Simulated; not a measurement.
# BaP4: from a guess to a relaxed structure, part 2 of 3

Aim: relax a trial structure of BaP4 and see where it ends.

DFT PBE, scalar-relativistic, plane waves, PAW. The steps go on from the part before.

**4. Relaxation on the finer mesh**

The end of the coarse run is made exact in the group found at a tolerance of 0.06 Å and reduced to its primitive cell.

Input file input.yaml:

```yaml
crystal:
  lattice:
    - [5.8344167802, 0.0, 0.0]
    - [-2.9172083901, 5.0527531479, 0.0]
    - [0.0, 0.0, 5.9451511688]
  atoms:
    - { symbol: Ba, position: [0.0, 0.0, 0.0] }
    - { symbol: P, position: [0.5, 0.0, 0.0] }
    - { symbol: P, position: [0.0, 0.5, 0.0] }
    - { symbol: P, position: [0.5, 0.5, 0.0] }
    - { symbol: P, position: [0.0, 0.0, 0.5] }
basis:
  ecutwfc: 420
kpoints:
  mp_grid: { grid: [6, 6, 6] }
hamiltonian:
  xc: pbe
scf:
  occupations: { method: gaussian, width: 0.1 }
output:
  forces: true
  stress: true
  eigenvalues: true
  write_density: true
  write_potential: true
  elf: true
  volumetric_format: npy
relax:
  adjacent_minimum: "off"
  f_tol: 0.01
  max_steps: 80
  cell: { stress_tol: 0.05 }
```

On the command line:

```console
$ dft run input.yaml --threads 1 --pin off --max-ram 2048MiB --backend cpu --events-out ev --progress --plain --runs-dir out
```

Output:

```text
Warning: RAYON_NUM_THREADS=1 ignored (pool sized by the plan → 1); use --threads N
Engine: dft, aarch64-unknown-linux-gnu
Pseudopotentials: kind: paw
Pseudopotential: Ba, paw, valence charge 10, recommended cutoff 420 eV (normal), Ba.paw
Pseudopotential: P, paw, valence charge 5, recommended cutoff 420 eV (normal), P.paw
Functional definition: PBE
  parameter kappa = 0.804
  parameter beta = 0.06672455060314922
  exchange = pbe_x(kappa = kappa, mu = beta*pi^2/3)
  correlation = pbe_c(beta = beta)
Crystal: 5 atoms, lattice volume = 175.262 Å³
Basis set: ecut = 420 eV, 3403 PW (Γ), exchange–correlation on 80×80×80 points (8 copies of the dense FFT grid, shifted against one another)
Bands: 20, of which v1, the nominal top of the filled ones, is band 15 counted from 1 (14 counted from 0)
Symmetry: 24 space group operations
Space group: P6/mmm (ITA 191), of the structure as read, at distance tolerance 5.6e-5 Å
k-points: 28 of 216
Non-local potential: Ba, projectors of the file, l = 0: 3, l = 1: 2, l = 2: 2, l = 3: 2
Non-local potential: P, projectors of the file, l = 0: 2, l = 1: 2, l = 2: 2
PAW form: soft (Blöchl's): semilocal exchange-correlation on the pseudo side does not see the compensation charge
PAW one-centre angular grid: Ba, 194 points (default); XC on 64 Gauss nodes
PAW one-centre angular grid: P, 110 points (default); XC on 64 Gauss nodes
Initial density: superposition of atomic densities (neutral atoms: chi_scale 0, normalization atom), corrected by the library's trained network
Initial wavefunctions: pseudopotential atomic-orbital guess
Functional: x = pbe(κ = 0.804, μ = 0.2195149727645171), c = pbe(β = 0.06672455060314922)
SCF iter   1: F=—  HF=-8966.210447 eV  |F-HF|=—  |Δ(HF+E_count)|=         —  Δρ=6.42e-3  dr2=2.43e-1  ethr=1.77e-3  ⟨swp⟩=9.8  Hψ=3849  notcnv=0
preconditioner: auto → LDOS  [metal: Δε(μ)=0.039 eV  Ē_g=7.009 eV  σ=0.100 eV  W_gap=0.22  n_scr=20 (ndim 8)  ℏωp=14.8 eV  f_vac=0.116  D(μ)=5.81/eV (n_scr^D=40)  β→1.0]
SCF iter   2: F=—  HF=-8966.197573 eV  |F-HF|=—  |Δ(HF+E_count)|=   1.29e-2  Δρ=4.04e-3  dr2=6.72e-2  ethr=8.09e-4  ⟨swp⟩=1.7  Hψ=837  notcnv=0
SCF iter   3: F=—  HF=-8966.191890 eV  |F-HF|=—  |Δ(HF+E_count)|=   5.68e-3  Δρ=8.87e-4  dr2=2.58e-3  ethr=2.24e-4  ⟨swp⟩=1.1  Hψ=574  notcnv=0
SCF iter   4: F=—  HF=-8966.191630 eV  |F-HF|=—  |Δ(HF+E_count)|=   2.60e-4  Δρ=2.90e-4  dr2=3.46e-4  ethr=8.59e-6  ⟨swp⟩=1.8  Hψ=629  notcnv=0
SCF iter   5: F=—  HF=-8966.191639 eV  |F-HF|=—  |Δ(HF+E_count)|=   9.68e-6  Δρ=7.70e-5  dr2=2.40e-5  ethr=1.15e-6  ⟨swp⟩=2.2  Hψ=882  notcnv=0
SCF iter   6: F=—  HF=-8966.191636 eV  |F-HF|=—  |Δ(HF+E_count)|=   2.98e-6  Δρ=3.32e-5  dr2=5.59e-6  ethr=7.99e-8  ⟨swp⟩=2.5  Hψ=968  notcnv=0
SCF iter   7: F=—  HF=-8966.191636 eV  |F-HF|=—  |Δ(HF+E_count)|=   2.55e-7  Δρ=1.11e-5  dr2=5.86e-7  ethr=1.86e-8  ⟨swp⟩=1.1  Hψ=563  notcnv=0
SCF iter   8: F=-8966.191636 eV  HF=-8966.191636 eV  |F-HF|=3.11e-9  |Δ(HF+E_count)|=   4.73e-8  Δρ=1.37e-6  dr2=7.52e-9  ethr=3.33e-10  ⟨swp⟩=12.8  Hψ=4735  notcnv=0
SCF 1 converged in 8 iterations: F = -8966.191636 eV  dr2 = 7.52e-9
relax step   1: F+E_penalty+E_count = -8966.19163599 eV  Δ(F+E_penalty+E_count) = +0.000e0 eV  max|allowed force component| = 8.612e-31 eV/Å  Δτ_max = 0.0000 Å  P = -0.069 GPa  Ω = 175.262 Å³  (8 SCF iters, dr2 threshold 1.00e-7 eV, accepted)
Crystal: 5 atoms, lattice volume = 174.838 Å³
Basis set: ecut = 420 eV, 3391 PW (Γ), exchange–correlation on 80×80×80 points (8 copies of the dense FFT grid, shifted against one another)
Initial density: handed on by an earlier stage of this run
Initial wavefunctions: those handed on with the density
iter 1 solved again at ethr=2.58e-5 eV; its pass at ethr=3.10e-3 eV (dr2=7.74e-3 eV) is discarded
SCF iter   1: F=—  HF=-8966.196107 eV  |F-HF|=—  |Δ(HF+E_count)|=         —  Δρ=1.08e-3  dr2=7.44e-3  ethr=2.58e-5  ⟨swp⟩=2.3  Hψ=3771  notcnv=0
preconditioner: auto → LDOS  [metal: Δε(μ)=0.035 eV  Ē_g=6.998 eV  σ=0.100 eV  W_gap=0.20  n_scr=20 (ndim 8)  ℏωp=14.9 eV  f_vac=0.110  D(μ)=7.21/eV (n_scr^D=70)  β→1.0]
SCF iter   2: F=—  HF=-8966.195650 eV  |F-HF|=—  |Δ(HF+E_count)|=   4.57e-4  Δρ=3.46e-4  dr2=2.03e-4  ethr=2.48e-5  ⟨swp⟩=1.0  Hψ=560  notcnv=0
SCF iter   3: F=—  HF=-8966.195620 eV  |F-HF|=—  |Δ(HF+E_count)|=   2.92e-5  Δρ=1.81e-4  dr2=5.60e-5  ethr=6.78e-7  ⟨swp⟩=2.0  Hψ=855  notcnv=0
SCF iter   4: F=—  HF=-8966.195611 eV  |F-HF|=—  |Δ(HF+E_count)|=   9.37e-6  Δρ=2.10e-5  dr2=1.27e-6  ethr=1.87e-7  ⟨swp⟩=1.9  Hψ=622  notcnv=0
SCF iter   5: F=-8966.195612 eV  HF=-8966.195612 eV  |F-HF|=9.49e-8  |Δ(HF+E_count)|=   8.14e-7  Δρ=8.33e-6  dr2=2.22e-7  ethr=1.67e-9  ⟨swp⟩=13.4  Hψ=5112  notcnv=0
SCF 2 converged in 5 iterations: F = -8966.195612 eV  dr2 = 2.22e-7
relax step   2: F+E_penalty+E_count = -8966.19561183 eV  Δ(F+E_penalty+E_count) = -3.976e-3 eV  max|allowed force component| = 6.087e-30 eV/Å  Δτ_max = 0.0000 Å  P = -0.175 GPa  Ω = 174.838 Å³  energy of the carried Pulay correction = +2.025e-5 eV  (5 SCF iters, dr2 threshold 5.00e-7 eV, accepted)
Crystal: 5 atoms, lattice volume = 171.893 Å³
Basis set: ecut = 420 eV, 3379 PW (Γ), exchange–correlation on 80×80×80 points (8 copies of the dense FFT grid, shifted against one another)
iter 1 solved again at ethr=5.64e-5 eV; its pass at ethr=3.10e-3 eV (dr2=1.69e-2 eV) is discarded
SCF iter   1: F=—  HF=-8966.200440 eV  |F-HF|=—  |Δ(HF+E_count)|=         —  Δρ=1.81e-3  dr2=1.66e-2  ethr=5.64e-5  ⟨swp⟩=2.0  Hψ=3915  notcnv=0
preconditioner: auto → LDOS  [metal: Δε(μ)=0.048 eV  Ē_g=7.032 eV  σ=0.100 eV  W_gap=0.26  n_scr=20 (ndim 8)  ℏωp=15.0 eV  f_vac=0.104  D(μ)=6.48/eV (n_scr^D=58)  β→1.0]
SCF iter   2: F=—  HF=-8966.199127 eV  |F-HF|=—  |Δ(HF+E_count)|=   1.31e-3  Δρ=4.78e-4  dr2=4.65e-4  ethr=5.52e-5  ⟨swp⟩=1.1  Hψ=564  notcnv=0
SCF iter   3: F=—  HF=-8966.199143 eV  |F-HF|=—  |Δ(HF+E_count)|=   1.63e-5  Δρ=1.72e-4  dr2=5.65e-5  ethr=1.55e-6  ⟨swp⟩=2.4  Hψ=866  notcnv=0
SCF iter   4: F=—  HF=-8966.199145 eV  |F-HF|=—  |Δ(HF+E_count)|=   1.69e-6  Δρ=3.39e-5  dr2=3.72e-6  ethr=1.88e-7  ⟨swp⟩=2.1  Hψ=775  notcnv=0
SCF iter   5: F=—  HF=-8966.199145 eV  |F-HF|=—  |Δ(HF+E_count)|=   3.09e-7  Δρ=1.81e-5  dr2=8.63e-7  ethr=1.28e-9  ⟨swp⟩=13.4  Hψ=5150  notcnv=0
SCF iter   6: F=-8966.199145 eV  HF=-8966.199145 eV  |F-HF|=1.89e-8  |Δ(HF+E_count)|=   1.49e-7  Δρ=3.75e-6  dr2=4.87e-8  ethr=1.28e-9  ⟨swp⟩=10.3  Hψ=4077  notcnv=0
SCF 3 converged in 6 iterations: F = -8966.199145 eV  dr2 = 4.87e-8
relax step   3: F+E_penalty+E_count = -8966.19914503 eV  Δ(F+E_penalty+E_count) = -3.533e-3 eV  max|allowed force component| = 2.524e-30 eV/Å  Δτ_max = 0.0000 Å  P = -0.031 GPa  Ω = 171.893 Å³  energy of the carried Pulay correction = +1.536e-4 eV  (6 SCF iters, dr2 threshold 3.84e-7 eV, accepted)
Initial wavefunctions: pseudopotential atomic-orbital guess (no wavefunctions were taken with the density)
iter 1 solved again at ethr=2.58e-7 eV; its pass at ethr=3.10e-3 eV (dr2=7.75e-5 eV) is discarded
SCF iter   1: F=—  HF=-8966.199038 eV  |F-HF|=—  |Δ(HF+E_count)|=         —  Δρ=9.36e-6  dr2=7.21e-8  ethr=2.58e-7  ⟨swp⟩=4.0  Hψ=5695  notcnv=0
preconditioner: auto → LDOS  [metal: Δε(μ)=0.048 eV  Ē_g=7.027 eV  σ=0.100 eV  W_gap=0.26  n_scr=20 (ndim 8)  ℏωp=15.0 eV  f_vac=0.107  D(μ)=6.13/eV (n_scr^D=58)  β→1.0]
SCF iter   2: F=—  HF=-8966.199037 eV  |F-HF|=—  |Δ(HF+E_count)|=   1.22e-6  Δρ=1.99e-6  dr2=9.59e-9  ethr=2.40e-10  ⟨swp⟩=3.3  Hψ=1181  notcnv=0
SCF iter   3: F=—  HF=-8966.199037 eV  |F-HF|=—  |Δ(HF+E_count)|=   1.25e-9  Δρ=1.19e-6  dr2=2.45e-9  ethr=3.20e-11  ⟨swp⟩=2.0  Hψ=891  notcnv=0
SCF iter   4: F=—  HF=-8966.199037 eV  |F-HF|=—  |Δ(HF+E_count)|=  6.91e-11  Δρ=2.67e-7  dr2=2.72e-10  ethr=8.17e-12  ⟨swp⟩=2.2  Hψ=831  notcnv=0
SCF iter   5: F=-8966.199037 eV  HF=-8966.199037 eV  |F-HF|=7.28e-12  |Δ(HF+E_count)|=  8.91e-11  Δρ=4.40e-8  dr2=2.28e-12  ethr=1.00e-12  ⟨swp⟩=10.3  Hψ=3656  notcnv=0
SCF 4 converged in 5 iterations: F = -8966.199037 eV  dr2 = 2.28e-12
relax step   4: F+E_penalty+E_count = -8966.19903675 eV  Δ(F+E_penalty+E_count) = +1.083e-4 eV  max|allowed force component| = 8.940e-31 eV/Å  Δτ_max = 0.0000 Å  P = -0.033 GPa  Ω = 171.893 Å³  stress off target by 4.34e-2 GPa  SCF on the basis re-selected at this cell (its energy is not comparable with the rows above)  (5 SCF iters)
basis re-selected at this cell: Δ(F+E_penalty+E_count) = +1.083e-4 eV, ΔP = -0.002 GPa vs the last step (what re-selecting the basis moved, of the pressure what is left beyond the Pulay correction that the steps carried, after the strain that the cell walked since its last selection, with what the two solves' SCF thresholds leave and, on support functions, any second-order correction that the steps lacked; it is no measure of the basis error at this ecutwfc). This SCF's stress stands 4.34e-2 GPa from its target on what of the cell is left free (relax.cell.stress_tol is 5.00e-2 GPa) and its largest allowed force component is 8.94e-31 eV/Å (relax.f_tol is 1.00e-2 eV/Å): within both
SCF converged after 5 iterations
Free energy (F): -8966.199037 eV
Harris-Foulkes:  -8966.199037 eV  (|F-HF|=7.28e-12)
Internal energy: -8966.168408 eV  (E = F + TS)
E sigma→0 (E₀):  -8966.183722 eV
Entropy (-TS):   -0.030629 eV (-6.126 meV/atom)
Fermi energy:    2.887926 eV
--- Per-component energies (eV) ---
  E_band       = -124.589377
  E_kinetic    = 435.943801
  E_local      = -1022.321832  (includes V_loc(G=0)·N_el)
  E_nonlocal   = 193.504938
  E_hartree    = 350.360115
  E_xc         = -404.505212
  E_vxc        = -366.235990  (∫ρ·V_xc dr)
  E_paw        = -7503.380806  (= ΣΔE_a)
  E_vpaw       = -66.200558  (= ΣTr[D̂ρ^β])
  E_aug_tail   = 0.000012  (compensation charges beyond the density's cutoff)
  E_ewald      = -1015.769424
  E_smearing   = -0.030629  (= −TS)
  E_closure    = -0.000000  (closes the sum)
  Σ components = -8966.199037   (vs F -8966.199037, Δ=0.00e0)
--- Forces (eV/Å), atoms counted from 1 ---
  atom   1  Ba     0.00000000     0.00000000     0.00000000
  atom   2  P      0.00000000     0.00000000     0.00000000
  atom   3  P      0.00000000     0.00000000     0.00000000
  atom   4  P      0.00000000    -0.00000000     0.00000000
  atom   5  P      0.00000000     0.00000000     0.00000000
  max |Σ_I F_I| component: 7.89e-31 eV/Å
--- Stress (GPa, compression-positive) ---
       -0.043424       0.000000       0.000000
        0.000000      -0.043424       0.000000
        0.000000       0.000000      -0.011665
  P = ⅓ Tr σ = -0.0328 GPa (-0.328 kbar)
--- Band table (eV; the first three rows and the last of 28) ---
  k-point 0: bands = ["-22.9221", "-8.8315", "-8.8315", "-8.6186", "-7.9900", "-5.8671", "-5.2947", "-5.2947", "-1.3686", "1.1113", "1.8810", "1.8810", "2.9465", "2.9465", "3.3981", "3.3981", "3.6486", "4.8226", "6.0742", "6.0742"]
  k-point 1: bands = ["-22.9215", "-8.8302", "-8.8302", "-8.7468", "-7.9853", "-5.5903", "-5.2932", "-5.2932", "-1.3663", "1.0632", "1.8926", "1.8926", "2.7871", "2.7871", "3.0031", "3.3633", "3.3633", "4.8235", "6.4615", "6.4615"]
  k-point 2: bands = ["-22.9204", "-8.9583", "-8.8276", "-8.8276", "-7.9788", "-5.2901", "-5.2901", "-5.0356", "-1.3618", "0.9851", "1.9126", "1.9259", "1.9259", "2.5126", "2.5126", "3.2960", "3.2960", "4.8251", "7.2751", "7.2751"]
  k-point 27: bands = ["-22.9139", "-9.4335", "-9.4335", "-9.0328", "-5.7597", "-5.7597", "-5.2928", "-4.7289", "0.8689", "0.8689", "0.9782", "0.9782", "1.1702", "1.4217", "3.2816", "3.3948", "3.3948", "3.4591", "3.4591", "4.7293"]
--- Relaxed structure (3 steps of the walk, 3 accepted, 1 SCFs on fresh bases) ---
  F+E_penalty+E_count = -8966.19903675 eV   max|allowed force component| = 8.940e-31 eV/Å   (the final SCF, on the basis selected at the relaxed cell)
  cell:  # Å, volume = 171.8930 Å³
    - [5.841631349569759, 0.0, 0.0]
    - [-2.9208156747848797, 5.059001148270986, 0.0]
    - [0.0, 0.0, 5.816468194394538]
  atoms:
    - { symbol: Ba, position: [-1.1010089947317223e-35, 1.01643857015997e-35, 0.0] }
    - { symbol: P, position: [0.5, 3.7163535221473903e-35, 0.0] }
    - { symbol: P, position: [-2.7755575615628914e-17, 0.49999999999999994, 0.0] }
    - { symbol: P, position: [0.5, 0.49999999999999994, 0.0] }
    - { symbol: P, position: [-1.6732139903642038e-35, -1.36583932865246e-35, 0.49999999999999994] }
```

Wall time 54 s (1 thread of Arm Neoverse N1, shared host); peak memory 0.43 GiB.

Step by step:

```
step  energy from step 1 (eV/cell)  largest force component (eV/Å)  pressure (GPa)  volume (Å³)
   1                        0.0000                          0.0000           -0.07       175.26
   2                       -0.0040                          0.0000           -0.18       174.84
   3                       -0.0075                          0.0000           -0.03       171.89
   4                       -0.0074                          0.0000           -0.03       171.89
```

Step 1 is the start. Step 4 repeats the geometry before it on a plane-wave basis chosen anew for that cell, so its energy need not be comparable with the rows above.

|  | before | after | change |
| --- | --- | --- | --- |
| a (Å) | 5.834 | 5.842 | +0.1 % |
| b (Å) | 5.834 | 5.842 | +0.1 % |
| c (Å) | 5.945 | 5.816 | -2.2 % |
| volume (Å³/atom) | 35.05 | 34.38 | -1.9 % |
| shortest distance (Å) | 2.917 | 2.908 | -0.3 % |
| space group (0.01 Å) | P6/mmm | P6/mmm | same |

Forces and stress were held to the start's 24 operations: a distortion of lower symmetry was not tested.

Density in a lattice plane of the grid's cell (edges 5.84 and 5.84 Å, at 0.000 of the third edge), which holds Ba and P.

Ten even steps from '0' (0.03 e/Å³) to '9' (1.39 e/Å³):
```
479731124431134321248974
996311124443443211248998
753111123333322111246898
321111112222211111124554
111111111111111111112221
222221110011222222111111
444432100112344432111123
444432111134444542111234
112432111343113432112343
003431113430003431113430
134321123431134311123421
443211124544443111123444
432111123444321100123444
211111122222211001112222
112221111111111111111111
345542111111222221111112
789864211122333332111135
989984211234434442111369
447984212343113442113797
138962123431013432126983
```
Columns run along the first of these edges and rows up along the second, over one cell in 24 and 20 even steps from the bottom left corner. Atoms in the plane (fractional): Ba at (1.00, 0.00), P at (0.50, 0.00), P at (0.00, 0.50), P at (0.50, 0.50).

ELF in the same plane.

Values, 12 rows by 12 columns:
```
0.43 0.83 0.34 0.43 0.86 0.39 0.35 0.84 0.43 0.35 0.85 0.48
0.82 0.34 0.17 0.56 0.78 0.75 0.78 0.56 0.17 0.34 0.81 0.85
0.24 0.43 0.56 0.46 0.41 0.42 0.48 0.57 0.43 0.21 0.34 0.35
0.82 0.86 0.78 0.41 0.17 0.41 0.78 0.86 0.82 0.43 0.17 0.43
0.43 0.39 0.75 0.42 0.41 0.72 0.35 0.48 0.86 0.57 0.56 0.84
0.02 0.35 0.78 0.48 0.78 0.35 0.01 0.35 0.78 0.48 0.78 0.35
0.43 0.84 0.56 0.57 0.86 0.48 0.35 0.72 0.41 0.42 0.75 0.39
0.82 0.43 0.17 0.43 0.82 0.86 0.78 0.41 0.17 0.41 0.78 0.86
0.24 0.35 0.34 0.21 0.43 0.57 0.48 0.42 0.41 0.46 0.56 0.43
0.82 0.85 0.81 0.34 0.17 0.56 0.78 0.75 0.78 0.56 0.17 0.34
0.43 0.48 0.85 0.35 0.43 0.84 0.35 0.39 0.86 0.43 0.34 0.83
0.03 0.43 0.82 0.24 0.82 0.43 0.02 0.43 0.82 0.24 0.82 0.43
```
Columns run along the first of these edges and rows up along the second, over one cell in 12 and 12 even steps from the bottom left corner. Atoms in the plane (fractional): Ba at (1.00, 0.00), P at (0.50, 0.00), P at (0.00, 0.50), P at (0.50, 0.50).

Both are smooth fields of the valence electrons: close to the nuclei they are not physical.

Maxima of ELF outside the ion cores: 0.87 beside P, off the lines to its neighbours, 0.8 Å from P; 0.87 in the shell around P, 0.8 Å from P.

**5. A run with other settings**

Edit input.yaml of step 4 so:

```diff
@@ -19,10 +19,7 @@
   occupations: { method: gaussian, width: 0.1 }
+  max_iter: 2
 output:
   forces: true
+  eigenvalues: true
   stress: true
-  eigenvalues: true
-  write_density: true
-  write_potential: true
-  elf: true
-  volumetric_format: npy
 relax:
```

On the command line:

```console
$ dft run input.yaml --threads 1 --pin off --max-ram 2048MiB --backend cpu --events-out ev --progress --plain --runs-dir out
```

Output:

```text
Warning: RAYON_NUM_THREADS=1 ignored (pool sized by the plan → 1); use --threads N
The last accepted step is kept in <dir> (removed where the run ends without a failure and the disk answers)
[... 9 set-up lines as earlier in the session ...]
Crystal: 5 atoms, lattice volume = 175.262 Å³
Basis set: ecut = 420 eV, 3403 PW (Γ), exchange–correlation on 80×80×80 points (8 copies of the dense FFT grid, shifted against one another)
Bands: 20, of which v1, the nominal top of the filled ones, is band 15 counted from 1 (14 counted from 0)
[... 2 set-up lines as earlier in the session ...]
k-points: 28 of 216
[... 8 set-up lines as earlier in the session ...]
SCF iter   1: F=—  HF=-8966.210792 eV  |F-HF|=—  |Δ(HF+E_count)|=         —  Δρ=6.40e-3  dr2=2.43e-1  ethr=1.77e-3  ⟨swp⟩=6.6  Hψ=7844  notcnv=0
preconditioner: auto → LDOS  [metal: Δε(μ)=0.039 eV  Ē_g=7.009 eV  σ=0.100 eV  W_gap=0.22  n_scr=20 (ndim 8)  ℏωp=14.8 eV  f_vac=0.116  D(μ)=5.81/eV (n_scr^D=40)  β→1.0]
SCF iter   2: F=—  HF=-8966.197681 eV  |F-HF|=—  |Δ(HF+E_count)|=   1.31e-2  Δρ=4.06e-3  dr2=6.88e-2  ethr=8.11e-4  ⟨swp⟩=5.2  Hψ=3956  notcnv=0
Error: did not converge after 2 iterations: dr2 = 6.88e-2 (threshold 1.00e-7), under the density mixer `msr1`, which `scf.mixing.algorithm: auto` chose by the deck's other keys (type `scf.mixing.algorithm: msr1` to keep it); raise `scf.max_iter`, which need not help a stalled SCF, or adjust the mixing (`scf.mixing`) or, under a smearing, its width (`scf.occupations.width`, in either direction: another width is another result); this SCF holds its density and magnetisation to the symmetry operations that it keeps, and cannot end on a state that breaks one of them: if the state sought breaks one, re-run with `crystal.symmetry.detect: false`, without `crystal.symmetry.time_reversal: true`, on a non-collinear deck whose state breaks time reversal, with `crystal.symmetry.time_reversal: false` beside it (there exact exchange or a DFT+U term alone can polarise the run; a magnetic state wants starting moments), where the deck allows it (that run may end on another state, and need not converge either); this run sums exchange and correlation on more points than the dense box has (`basis.xc_grid`), where a deck that converges on the dense box may not converge: try another level (where the key is left out runs that use forces, runs that use the stress, dielectric runs by a finite field, finite-displacement phonons, runs of phonons.displacement_patterns under a GGA or a meta-GGA, phonons by method: dfpt, dielectric runs by the response, runs on support functions, runs on PAW files under a meta-GGA or a hybrid on one, runs at kind: all_electron or under a hybrid on a GGA, runs under a text's formulas of a gradient, and runs on PAW files that evaluate rPW86 or Becke's exchange or LYP's correlation can take a finer level, which can go by the root key accuracy; a number is taken as typed), or, where it is served, `1`, the dense box, on which forces and the stress change with where the atoms sit on the grid; a lower level also moves a field's Born charges, by the response (dielectric, § Limitations, in the input reference) or by a finite field; under a meta-GGA, try another mixer (`scf.mixing.algorithm: anderson` or `broyden`); mind that the stability of the state on which such a run converges can go unchecked at the default of `scf.lower_state_search`; see `basis.xc_grid`, Limitations — the other mixer that `auto` picks from is left to try (`scf.mixing.algorithm: broyden`); it can need more iterations, either can converge an SCF that the other leaves open, and the two can end on different states; the input reference at `scf.mixing.algorithm` says more, and from which start to try it
```

Run time: 8.4 s. Hardware: 1 thread of Arm Neoverse N1, shared host; peak memory 0.39 GiB.

Residual by cycle in both runs. The quantity is the density residual dr2, in eV.

| cycle | this run | step 4 |
| --- | --- | --- |
| 1 | 0.243 | 0.243 |
| 2 | 0.0688 | 0.0672 |
| 3 | - | 0.00258 |
| 4 | - | 3.5e-4 |
| 5 | - | 2.4e-5 |
| 6 | - | 5.6e-6 |
| 7 | - | 5.9e-7 |
| 8 | - | 7.5e-9 |

**6. Diagnosis**

The SCF did not converge in 2 cycles. The density residual dr2 fell from 0.243 to 0.0688 eV (threshold 1.0e-7) and was still falling. Its numbers are not properties of the system.

The suspect setting: scf.max_iter is 2. The run was allowed too few self-consistency cycles to reach its threshold.

Remedy: delete scf.max_iter (the default then holds).

(Continued in part 3 of 3.)
